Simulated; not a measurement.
# N on a two-dimensional sheet of Ge of the honeycomb type: a line through a two-coordinate scan, part 4 of 4

How does the energy of N on a two-dimensional sheet of Ge of the honeycomb type (2 atoms of substrate and one adsorbate in a 1 × 1 cell) vary with height of N3 above the plane of Ge1, at position of N3 along the first surface vector, from above Ge1 = 1.34 Å?

DFT PBE+D3(BJ), scalar-relativistic, plane waves, PAW. Earlier steps stand in the parts before.

## Step 9: Point (1.34 Å, 2.97 Å)

File input.yaml:

```yaml
crystal:
  lattice:
    - [4.0226895311, 0.0, 0.0]
    - [-2.0113447656, 3.4837513255, 0.0]
    - [0.0, 0.0, 17.6842610258]
  atoms:
    - { symbol: Ge, position: [0.3333333333, 0.6666666667, 0.2648830516] }
    - { symbol: Ge, position: [0.6666666667, 0.3333333333, 0.2261898303] }
    - { symbol: "N", position: [0.6666666667, 0.6666666667, 0.4328290006], spin: 3.0 }
basis:
  ecutwfc: 420
kpoints:
  mp_grid: { grid: [9, 9, 1] }
hamiltonian:
  xc: pbe
  pseudopotentials: { kind: paw, paw: { folder: soft_1 } }
  dispersion: d3bj
scf:
  occupations: { method: gaussian, width: 0.1 }
output:
  forces: true
  eigenvalues: true
  populations: true
magnetization:
  spin_polarized: true
efield:
  axis: 3
  dipole_correction: true
  ramp_width: 0.04
```

The run is started by

```console
$ dft run input.yaml --threads 1 --pin off --max-ram 3072MiB --backend cpu --events-out ev --progress --plain --runs-dir out
```

The program printed:

```text
[... 45 lines left out ...]
SCF 1 converged in 15 iterations: F = -8968.251425 eV  dr2 = 1.44e-9
this state was not tested for a lower state beside it, because the mixer in use, unlike msr1, does not test its closes by its own steps (another_mixer; see scf.mixing.algorithm and scf.lower_state_search)
SCF converged after 15 iterations
Magnetization: 2.9766 μB (17.9883 up, 15.0117 down)
Absolute magnetization: 3.0694 μB (∫|ρ↑−ρ↓|, with the PAW one-centre terms)
Spin contamination: 0.0294 ħ² per cell (⟨S²⟩ above its minimum at these occupations)
Per-site moments (μB) at R_I (Å): [(-0.009029853334648988, 0.9987461980668494), (0.04147679347411575, 0.9987461980668494), (2.730079587438546, 1.344199684157578)]
Free energy (F): -8968.251425 eV
Harris-Foulkes:  -8968.251425 eV  (|F-HF|=6.37e-10)
Internal energy: -8968.250021 eV  (E = F + TS)
E sigma→0 (E₀):  -8968.250723 eV
Entropy (-TS):   -0.001404 eV (-0.468 meV/atom)
Fermi energy:    -2.152327 eV
Dipole field:    D = -0.051257 V/Å  (p = -0.070201 e·Å, saw-weighted, corrected)
Work function:   Φ+ = 5.3912 eV   Φ− = 4.4847 eV
Levels:          The Fermi level and band energies are counted from a zero that moves with the ramp; work functions are not
--- Per-component energies (eV) ---
  E_band       = -631.117327
  E_kinetic    = 299.487380
  E_local      = -17207.157472  (includes V_loc(G=0)·N_el)
  E_nonlocal   = 470.866123
  E_hartree    = 8300.462983
  E_xc         = -197.554227
  E_vxc        = -197.989490  (∫ρ·V_xc dr)
  E_paw        = -4149.904930  (= ΣΔE_a)
  E_vpaw       = -595.589942  (= ΣTr[D̂ρ^β])
  E_aug_tail   = 0.000758  (compensation charges beyond the density's cutoff)
  E_efield     = 0.001799  (sawtooth field / dipole correction)
  E_vefield    = -1.659398  (∫n·V_field dr)
  E_ewald      = 3515.939369
  E_disp       = -0.391802  (pairwise vdW)
  E_smearing   = -0.001404  (= −TS)
  E_closure    = -0.000000  (closes the sum)
  Σ components = -8968.251425   (vs F -8968.251425, Δ=0.00e0)
--- Forces (eV/Å), atoms counted from 1 ---
  atom   1  Ge     0.04404776    -0.00032068     0.19581558
  atom   2  Ge     0.00304631    -0.00792867     0.00401461
  atom   3  N     -0.04709794     0.00824286    -0.19983949
  max |Σ_I F_I| component: 9.29e-6 eV/Å
--- Band table (eV; the first three rows and the last of 82) ---
  k-point 0 ↑: bands = ["-26.6607", "-26.6602", "-26.6114", "-26.6107", "-26.6092", "-26.5371", "-26.4225", "-26.4216", "-26.3859", "-26.3854", "-16.7281", "-13.4525", "-5.9587", "-4.9106", "-4.8821", "-4.7850", "-2.5934", "-2.5846", "-1.5148", "0.5659", "1.7627", "1.7697"]
  k-point 1 ↑: bands = ["-26.6668", "-26.6653", "-26.6228", "-26.6043", "-26.5932", "-26.5295", "-26.4359", "-26.4351", "-26.3772", "-26.3727", "-16.7188", "-13.3170", "-6.0131", "-4.9746", "-4.9530", "-4.8549", "-3.6951", "-2.8532", "-0.3720", "0.6105", "1.6869", "2.2671"]
  k-point 2 ↑: bands = ["-26.6765", "-26.6732", "-26.6352", "-26.5916", "-26.5781", "-26.5094", "-26.4576", "-26.4557", "-26.3682", "-26.3531", "-16.6949", "-12.9161", "-6.7456", "-5.2945", "-5.1092", "-4.9214", "-4.0316", "-3.3787", "-0.1974", "0.5746", "2.3643", "3.0705"]
  k-point 40 ↓: bands = ["-26.6847", "-26.6712", "-26.6521", "-26.5772", "-26.5530", "-26.4821", "-26.4716", "-26.4568", "-26.3786", "-26.3163", "-12.2896", "-11.7459", "-8.8519", "-4.6135", "-3.5164", "-1.7211", "-1.0803", "-0.8535", "-0.5280", "0.5803", "3.2967", "4.0423"]
--- Löwdin populations: 3 sites ---
  site symbol       q [e]    m [muB]
     0     Ge     13.9214    -0.0686
     1     Ge     13.9561     0.1322
     2      N      5.0437     2.9114
  spilling = 0.002389 (of n_electrons = 33.000000)
```

It took 68 s on 1 thread of Arm Neoverse V1, shared host; peak memory 0.61 GiB.

Read from this run: work function 5.39 eV (top face), 4.48 eV (bottom face); gap on the mesh 10 meV, too small against the smearing to count; dipole along +c -0.070 e·Å per cell.

## Step 10: Grid point (1.34 Å, 3.67 Å)

input.yaml: that of step 9 with these lines changed.

```diff
@@ -8,3 +8,3 @@
     - { symbol: Ge, position: [0.6666666667, 0.3333333333, 0.2261898303] }
-    - { symbol: "N", position: [0.6666666667, 0.6666666667, 0.4328290006], spin: 3.0 }
+    - { symbol: "N", position: [0.6666666667, 0.6666666667, 0.4724122209], spin: 3.0 }
 basis:
```

The run is started by

```console
$ dft run input.yaml --threads 1 --pin off --max-ram 3072MiB --backend cpu --events-out ev --progress --plain --runs-dir out
```

The program printed:

```text
Warning: RAYON_NUM_THREADS=1 ignored (pool sized by the plan → 1); use --threads N
[... 9 set-up lines as earlier in the session ...]
Crystal: 3 atoms, lattice volume = 247.828 Å³
Basis set: ecut = 420 eV, 4895 PW (Γ), exchange–correlation on 54×54×240 points (8 copies of the dense FFT grid, shifted against one another)
Bands: 22, of which v1, the nominal top of the filled ones, is band 17 counted from 1 (16 counted from 0)
[... 1 set-up line as earlier in the session ...]
k-points: 41 of 81 (time reversal used)
[... 5 set-up lines as earlier in the session ...]
Starting moments: Σ|m| = 3 μB on 1 of 3 sites
[... 2 set-up lines as earlier in the session ...]
iter 1 solved again at ethr=1.76e-3 eV; its pass at ethr=3.10e-3 eV (dr2=5.82e-1 eV) is discarded
SCF iter   1: F=—  HF=-8968.245808 eV  |F-HF|=—  |Δ(HF+E_count)|=         —  Δρ=8.12e-3 (↑8.12e-3 ↓7.35e-3)  dr2=5.86e-1  dr2_m=1.30e-2  M=2.983 μB ∫|m|=2.998 μB  β_m=0.30  ethr=1.76e-3  p=-0.000 e·Å  D=-1.46e-7 V/Å  ΔV_dip=0.00 eV  dr2_dipole=1.01e-3  V_vac-E_F(+/−)=5.57/5.57 eV  ⟨swp⟩=1.0  Hψ=11605  notcnv=0
efield: sawtooth ramp at fractional position 0.8293 (placed from the atoms, in the widest stretch of the axis that holds none; the zero of the levels goes with the place), width 0.0400; the density the first Hamiltonian is built on has a dipole p = -0.000 e·Å; the dipole correction subtracts the counter field D = -1.46e-7 V/Å, which shifts the + side's vacuum level by +0.00 eV against the − side's; the planar-averaged density in the ramp window peaks in size at 7.9e-7 e/Å³
preconditioner: auto → LDOS  [metal: Δε(μ)=0.028 eV  Ē_g=8.069 eV  σ=0.100 eV  W_gap=0.15  n_scr=40 (ndim 8)  ℏωp=8.2 eV  f_vac=0.606  D(μ)=0.48/eV (n_scr^D=2)]
spin=Collinear: LDOS preconditioning applied to the charge; magnetization (m = ρ↑ − ρ↓) channel mixes plain (no charge-response kernel on spin).
SCF iter   2: F=—  HF=-8968.175646 eV  |F-HF|=—  |Δ(HF+E_count)|=   7.02e-2  Δρ=5.20e-3 (↑5.20e-3 ↓5.00e-3)  dr2=2.41e-1  dr2_m=5.28e-3  M=2.982 μB ∫|m|=3.001 μB  β_m=0.30  ethr=1.76e-3  p=-0.008 e·Å  D=-5.89e-3 V/Å  ΔV_dip=0.10 eV  dr2_dipole=5.15e-4  V_vac-E_F(+/−)=5.31/5.21 eV  ⟨swp⟩=2.5  Hψ=2564  notcnv=0  defer=3  κ⁻¹=1.0e0(r=1)
SCF iter   3: F=—  HF=-8968.139176 eV  |F-HF|=—  |Δ(HF+E_count)|=   3.65e-2  Δρ=1.94e-3 (↑1.94e-3 ↓1.49e-3)  dr2=9.93e-3  dr2_m=3.00e-3  M=2.979 μB ∫|m|=3.003 μB  β_m=0.30  ethr=7.31e-4  p=-0.029 e·Å  D=-2.12e-2 V/Å  ΔV_dip=0.38 eV  dr2_dipole=1.73e-6  V_vac-E_F(+/−)=4.93/4.56 eV  ⟨swp⟩=4.0  Hψ=3428  notcnv=0  defer=17  κ⁻¹=2.1e-3(r=2)
SCF iter   4: F=—  HF=-8968.149331 eV  |F-HF|=—  |Δ(HF+E_count)|=   1.02e-2  Δρ=9.29e-4 (↑9.29e-4 ↓8.45e-4)  dr2=2.08e-3  dr2_m=1.31e-3  M=2.979 μB ∫|m|=3.005 μB  β_m=0.30  ethr=3.01e-5  p=-0.039 e·Å  D=-2.88e-2 V/Å  ΔV_dip=0.51 eV  dr2_dipole=2.43e-5  V_vac-E_F(+/−)=5.03/4.53 eV  ⟨swp⟩=2.1  Hψ=3291  notcnv=0  defer=50  κ⁻¹=1.7e-4(r=3)
SCF iter   5: F=—  HF=-8968.151552 eV  |F-HF|=—  |Δ(HF+E_count)|=   2.22e-3  Δρ=5.95e-4 (↑5.95e-4 ↓5.64e-4)  dr2=3.21e-4  dr2_m=6.63e-4  M=2.979 μB ∫|m|=3.008 μB  β_m=1.20  ethr=6.31e-6  p=-0.039 e·Å  D=-2.85e-2 V/Å  ΔV_dip=0.50 eV  dr2_dipole=1.34e-5  V_vac-E_F(+/−)=4.97/4.47 eV  ⟨swp⟩=2.0  Hψ=2265  notcnv=0  defer=50
Mixer restart at iter 5: flushing history
spin-set hold released at iteration 5 (site moments contracting): the magnetisation degrees of freedom join the quasi-Newton model from the next iteration; the mixer history was flushed
SCF iter   6: F=—  HF=-8968.153351 eV  |F-HF|=—  |Δ(HF+E_count)|=   1.80e-3  Δρ=1.84e-4 (↑1.81e-4 ↓1.84e-4)  dr2=1.38e-4  dr2_m=2.90e-5  M=2.980 μB ∫|m|=3.020 μB  β_m=0.49  ethr=9.71e-7  p=-0.039 e·Å  D=-2.84e-2 V/Å  ΔV_dip=0.50 eV  dr2_dipole=4.10e-6  V_vac-E_F(+/−)=4.97/4.47 eV  ⟨swp⟩=2.0  Hψ=2267  notcnv=0  defer=50
density mixer auto → msr1: a metal under ldos (density of states about μ 0.65 of a free-electron gas's, 40 screened modes)
SCF iter   7: F=—  HF=-8968.153676 eV  |F-HF|=—  |Δ(HF+E_count)|=   3.26e-4  Δρ=4.65e-4 (↑4.53e-4 ↓4.65e-4)  dr2=7.53e-6  dr2_m=4.77e-4  M=2.982 μB ∫|m|=3.035 μB  β_m=0.75  ethr=4.18e-7  p=-0.039 e·Å  D=-2.84e-2 V/Å  ΔV_dip=0.50 eV  dr2_dipole=4.12e-7  V_vac-E_F(+/−)=4.97/4.47 eV  ⟨swp⟩=2.0  Hψ=2282  notcnv=0  defer=50
SCF iter   8: F=—  HF=-8968.154657 eV  |F-HF|=—  |Δ(HF+E_count)|=   9.81e-4  Δρ=1.34e-5 (↑1.34e-5 ↓1.17e-5)  dr2=1.40e-6  dr2_m=2.20e-7  M=2.982 μB ∫|m|=3.036 μB  β_m=0.74  ethr=2.28e-8  p=-0.039 e·Å  D=-2.83e-2 V/Å  ΔV_dip=0.50 eV  dr2_dipole=1.52e-9  V_vac-E_F(+/−)=4.97/4.47 eV  ⟨swp⟩=3.2  Hψ=3175  notcnv=0  defer=53
SCF iter   9: F=—  HF=-8968.154657 eV  |F-HF|=—  |Δ(HF+E_count)|=   2.62e-7  Δρ=6.62e-6 (↑6.62e-6 ↓4.16e-6)  dr2=6.45e-7  dr2_m=4.11e-8  M=2.982 μB ∫|m|=3.036 μB  β_m=0.70  ethr=4.25e-9  p=-0.039 e·Å  D=-2.83e-2 V/Å  ΔV_dip=0.50 eV  dr2_dipole=2.12e-7  V_vac-E_F(+/−)=4.97/4.47 eV  ⟨swp⟩=2.0  Hψ=3092  notcnv=0  defer=54
SCF iter  10: F=—  HF=-8968.154657 eV  |F-HF|=—  |Δ(HF+E_count)|=   4.35e-8  Δρ=3.79e-6 (↑3.79e-6 ↓3.05e-6)  dr2=1.10e-7  dr2_m=2.21e-8  M=2.982 μB ∫|m|=3.036 μB  β_m=0.85  ethr=1.95e-9  p=-0.039 e·Å  D=-2.83e-2 V/Å  ΔV_dip=0.50 eV  dr2_dipole=2.25e-8  V_vac-E_F(+/−)=4.97/4.47 eV  ⟨swp⟩=2.8  Hψ=2744  notcnv=0  defer=54
iter 11 met the thresholds in force, and the SCF goes on: an eigenvalue changes by 0.99 meV, over its tolerance of 0.50 meV (output.eigenvalues, Limitations)
SCF iter  11: F=-8968.154658 eV  HF=-8968.154658 eV  |F-HF|=2.22e-9  |Δ(HF+E_count)|=   1.02e-7  Δρ=1.57e-6 (↑1.57e-6 ↓1.33e-6)  dr2=1.63e-8  dr2_m=3.69e-9  M=2.982 μB ∫|m|=3.036 μB  β_m=0.86  ethr=3.03e-10  p=-0.039 e·Å  D=-2.83e-2 V/Å  ΔV_dip=0.50 eV  dr2_dipole=5.77e-9  V_vac-E_F(+/−)=4.97/4.47 eV  ⟨swp⟩=9.0  Hψ=8006  notcnv=0
iter 12 met the thresholds in force, and the SCF goes on: an eigenvalue changes by 0.81 meV, over its tolerance of 0.50 meV (output.eigenvalues, Limitations)
SCF iter  12: F=-8968.154658 eV  HF=-8968.154658 eV  |F-HF|=3.16e-9  |Δ(HF+E_count)|=   2.31e-8  Δρ=7.76e-7 (↑7.76e-7 ↓7.06e-7)  dr2=1.44e-9  dr2_m=1.08e-9  M=2.982 μB ∫|m|=3.036 μB  β_m=1.00  ethr=4.95e-11  p=-0.039 e·Å  D=-2.83e-2 V/Å  ΔV_dip=0.50 eV  dr2_dipole=3.75e-10  V_vac-E_F(+/−)=4.97/4.47 eV  ⟨swp⟩=2.7  Hψ=6476  notcnv=0
Mixer restart at iter 12: flushing history
SCF iter  13: F=-8968.154658 eV  HF=-8968.154658 eV  |F-HF|=2.68e-8  |Δ(HF+E_count)|=   1.11e-8  Δρ=9.48e-7 (↑3.86e-7 ↓9.48e-7)  dr2=2.20e-8  dr2_m=4.71e-10  M=2.982 μB ∫|m|=3.036 μB  ethr=4.37e-12  p=-0.039 e·Å  D=-2.82e-2 V/Å  ΔV_dip=0.50 eV  dr2_dipole=7.38e-9  V_vac-E_F(+/−)=4.97/4.47 eV  ⟨swp⟩=1.6  Hψ=5659  notcnv=0
SCF 1 converged in 13 iterations: F = -8968.154658 eV  dr2 = 2.20e-8
SCF converged after 13 iterations
an eigenvalue changed by more than its tolerance at an iteration that met the thresholds in force, so the SCF went on 2 times, its first undamped step at iteration 12: the last check found none over its tolerance
Magnetization: 2.9819 μB (17.9909 up, 15.0091 down)
Absolute magnetization: 3.0367 μB (∫|ρ↑−ρ↓|, with the PAW one-centre terms)
Spin contamination: 0.0252 ħ² per cell (⟨S²⟩ above its minimum at these occupations)
Per-site moments (μB) at R_I (Å): [(-0.006620921035687967, 0.9987461980668494), (0.013090247933623232, 0.9987461980668494), (2.8952864673007768, 1.6117565079764327)]
Free energy (F): -8968.154658 eV
Harris-Foulkes:  -8968.154658 eV  (|F-HF|=2.68e-8)
Internal energy: -8968.152689 eV  (E = F + TS)
E sigma→0 (E₀):  -8968.153673 eV
Entropy (-TS):   -0.001968 eV (-0.656 meV/atom)
Fermi energy:    -1.954392 eV
Dipole field:    D = -0.028335 V/Å  (p = -0.038808 e·Å, saw-weighted, corrected)
Work function:   Φ+ = 4.9675 eV   Φ− = 4.4664 eV
Levels:          The Fermi level and band energies are counted from a zero that moves with the ramp; work functions are not
--- Per-component energies (eV) ---
  E_band       = -626.398084
  E_kinetic    = 299.453085
  E_local      = -16470.044124  (includes V_loc(G=0)·N_el)
  E_nonlocal   = 470.950167
  E_hartree    = 7933.973354
  E_xc         = -197.501899
  E_vxc        = -197.905447  (∫ρ·V_xc dr)
  E_paw        = -4149.948065  (= ΣΔE_a)
  E_vpaw       = -595.661564  (= ΣTr[D̂ρ^β])
  E_aug_tail   = 0.000759  (compensation charges beyond the density's cutoff)
  E_efield     = 0.000550  (sawtooth field / dipole correction)
  E_vefield    = -1.146319  (∫n·V_field dr)
  E_ewald      = 3145.327087
  E_disp       = -0.363603  (pairwise vdW)
  E_smearing   = -0.001968  (= −TS)
  E_closure    = -0.000000  (closes the sum)
  Σ components = -8968.154658   (vs F -8968.154658, Δ=0.00e0)
--- Forces (eV/Å), atoms counted from 1 ---
  atom   1  Ge     0.00904420    -0.00050998     0.07468584
  atom   2  Ge    -0.00143729     0.00027789     0.01557165
  atom   3  N     -0.00760804     0.00023169    -0.09021114
  max |Σ_I F_I| component: 4.63e-5 eV/Å
--- Band table (eV; the first three rows and the last of 82) ---
  k-point 0 ↑: bands = ["-26.4567", "-26.4564", "-26.4068", "-26.4064", "-26.4032", "-26.3341", "-26.2191", "-26.2187", "-26.1834", "-26.1832", "-16.9246", "-13.2548", "-5.6614", "-5.1749", "-5.0677", "-5.0605", "-2.3909", "-2.3896", "-1.3431", "0.5262", "1.9606", "1.9615"]
  k-point 1 ↑: bands = ["-26.4629", "-26.4614", "-26.4176", "-26.3997", "-26.3881", "-26.3265", "-26.2327", "-26.2323", "-26.1747", "-26.1703", "-16.9158", "-13.1189", "-5.7119", "-5.2452", "-5.1308", "-5.0740", "-3.5667", "-2.6596", "-0.1836", "0.5771", "1.8767", "2.4563"]
  k-point 2 ↑: bands = ["-26.4725", "-26.4694", "-26.4301", "-26.3867", "-26.3731", "-26.3063", "-26.2545", "-26.2529", "-26.1657", "-26.1506", "-16.8934", "-12.7169", "-6.5127", "-5.3610", "-5.2883", "-5.1066", "-4.0580", "-3.1906", "-0.0153", "0.5896", "2.5125", "2.9385"]
  k-point 40 ↓: bands = ["-26.4840", "-26.4694", "-26.4503", "-26.3744", "-26.3504", "-26.2862", "-26.2748", "-26.2591", "-26.1795", "-26.1169", "-12.3284", "-11.5978", "-8.6733", "-4.4289", "-3.2838", "-1.6209", "-1.1651", "-0.9544", "-0.6799", "0.7105", "3.3175", "3.9856"]
--- Löwdin populations: 3 sites ---
  site symbol       q [e]    m [muB]
     0     Ge     13.9498    -0.0377
     1     Ge     13.9604     0.0423
     2      N      5.0124     2.9759
  spilling = 0.002346 (of n_electrons = 33.000000)
```

Run time: 70 s. Hardware: 1 thread of Arm Neoverse V1, shared host; peak memory 0.62 GiB.

From the log: work function 4.97 eV (top face), 4.47 eV (bottom face); gap on the mesh 16 meV, too small against the smearing to count; dipole along +c -0.039 e·Å per cell.

## Step 11: The line in numbers

What follows sums up all 4 parts.

```
height of N3 above the plane of Ge1 (Å)  step  energy (eV)  slope (eV per Å)  band gap on the k-mesh (eV)  magnetic moment (μB per cell)  dipole moment (e·Å)
                                   0.81     3         0.50              −4.4                        0.000                           0.00               −0.097
                                   1.23     4         0.00               0.8                        0.000                           0.94               −0.179
                                   1.65     5         0.86               2.8                        0.137                           1.00               −0.201
                                   2.07     6         1.83               1.2                        0.000                           2.15               −0.151
                                   2.47     7         2.09               0.4                        0.000                           2.95               −0.095
                                   2.97     9         2.22               0.2                        0.010                           2.98               −0.070
                                   3.67    10         2.32               0.1                        0.016                           2.98               −0.039
```

Energies count from the lowest point of the line. Slopes come from the forces (and the stress, where the cell changes), not from differences of energies.

```csv
run,outcome
"step 8, run with symmetry.detect false, ecutwfc 58.8 Ry (against step 7)",-1.6 meV/atom
```

**Reading.** Of the points computed the energy is lowest at 1.23 Å. The highest point computed, at 3.67 Å, lies 2.32 eV above the lowest. The gap on the mesh reads zero on part of the line; semilocal functionals close small gaps early. This is one cut through a surface in two coordinates; the map's lowest point lies off it. Between some neighbouring points the energy changes steeply, from close contacts of the rigid frames or a change of state; the map doesn't tell which. The host is rigid and the atom is kept to this plane, so wells and barriers of the map are not those of diffusion. The gap on the mesh closes on part of the grid.
